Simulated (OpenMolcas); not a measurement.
# UHF/ANO-RCC-VDZP (DKH2, RICD fitting, scramble 0.25) run of C2H8OSi (SMILES CC[SiH2]O)

We compute an energy scan of C2H8OSi. 

The calculation is run with OpenMolcas 26.06.

2 further runs of the same task are left out: 2 set aside as unsound or not needed.

### 1 The structure to begin with

C2H8OSi: 12 atoms, total charge 0, spin state singlet. As SMILES, `CC[SiH2]O`. The shape is that of a PBE0-D4/def2-TZVP optimisation. This is one conformer, not always the lowest.

Bond lengths: C1–C2 1.526 Å, C2–Si3 1.868 Å, Si3–O4 1.653 Å, C1–H5 1.094 Å, C1–H6 1.093 Å, C1–H7 1.093 Å, C2–H8 1.096 Å, C2–H9 1.097 Å, Si3–H10 1.494 Å, Si3–H11 1.484 Å, O4–H12 0.957 Å. Some angles: C1–C2–Si3 113.6°, C2–Si3–O4 112.4°, C1–C2–H8 110.5°, C1–C2–H9 110.5°, Si3–C2–H8 108.4°, Si3–C2–H9 107.5°, C2–C1–H5 111.5°, C2–C1–H6 111.3°, C2–C1–H7 111.8°, C2–Si3–H10 108.7°.

### 2 The energy along one coordinate at UHF/ANO-RCC-VDZP (DKH2, RICD fitting, scramble 0.25)

The input, point1.xyz:

```xyz
12
R = 4.579
C     -3.999415     0.245015    -1.732157
C     -0.193100    -0.595200     0.670600
Si     1.348100     0.138200    -0.088600
O      1.258000     1.782700    -0.229600
H     -3.922115    -0.141185    -2.752557
H     -4.196515     1.318415    -1.800457
H     -4.878815    -0.215185    -1.274957
H     -0.292100    -0.210900     1.691700
H     -0.031100    -1.675800     0.767200
H      1.555800    -0.473500    -1.435500
H      2.530600    -0.124900     0.769100
H      0.748100     2.137600    -0.957900
```

The input, mol.input:

```
* C2H8OSi Hartree-Fock
>>> EXPORT MOLCAS_PRINT=2
&GATEWAY
Coord=point1.xyz
Basis=ANO-RCC-VDZP
Group=NoSym
RICD
&SEWARD
&SCF
UHF
Scramble=0.25
PrOrbitals=0
>>> ForEach K in (1, 2, 3, 4, 5, 6, 7, 8, 9)
&GATEWAY
Coord=$CurrDir/point$K.xyz
Basis=ANO-RCC-VDZP
Group=NoSym
RICD
&SEWARD
&SCF
UHF
PrOrbitals=0
FileOrb=$Project.UhfOrb
>>> EndDo
```

Started as:

```console
$ export MOLCAS_MEM=1860
$ pymolcas mol.input > mol.log
```

Standard output:

```text
--- Start Module: gateway ---
[...]
--- Stop Module: gateway /rc=_RC_ALL_IS_WELL_ ---
[...]
      Basis functions          100
[...]
       Convergence after  21 Iterations
[...]
::    Total SCF energy                               -444.8629112768
[...]
--- Start Module: seward ---
[...]
--- Stop Module: seward /rc=_RC_ALL_IS_WELL_ ---
[...]
--- Start Module: scf ---
[...]
       Convergence after   9 Iterations
[...]
::    Total SCF energy                               -444.9711142187
[...]
      Total spin, S                                    -0.0000000000
[...]
      Total electronic charge=   42.000000
      Total            charge=   -0.000000
[...]
      Dipole Moment (debye):
      Origin of the operator (angstrom)=    0.5129    0.2625    0.0177
                   X= -1.4103E+00               Y= -6.7649E-01               Z= -7.3403E-01           Total=  1.7279E+00
      Quadrupole Moment (debye*angstrom):
[...]
--- Stop Module: scf /rc=_RC_ALL_IS_WELL_ ---
[...]
```

Run time: 78 s. Hardware: 1 thread of AMD EPYC 7R43 (Zen 3), shared host; peak memory 0.079 GiB.

The scan, from its lowest point:

| C2–C1 (Å) | energy (kJ/mol) |
| --- | --- |
| 4.579 | 331.2 |
| 3.664 | 330.7 |
| 3.053 | 326.6 |
| 2.595 | 309.2 |
| 2.213 | 246.6 |
| 1.908 | 114.0 |
| 1.679 | 24.0 |
| 1.526 | 0.0 |
| 1.374 | 47.1 |

### 3 What came out

Level: UHF/ANO-RCC-VDZP (DKH2, RICD fitting, scramble 0.25).

| quantity | value |
| --- | --- |
| lowest energy of the scan | -444.98906 Eh |
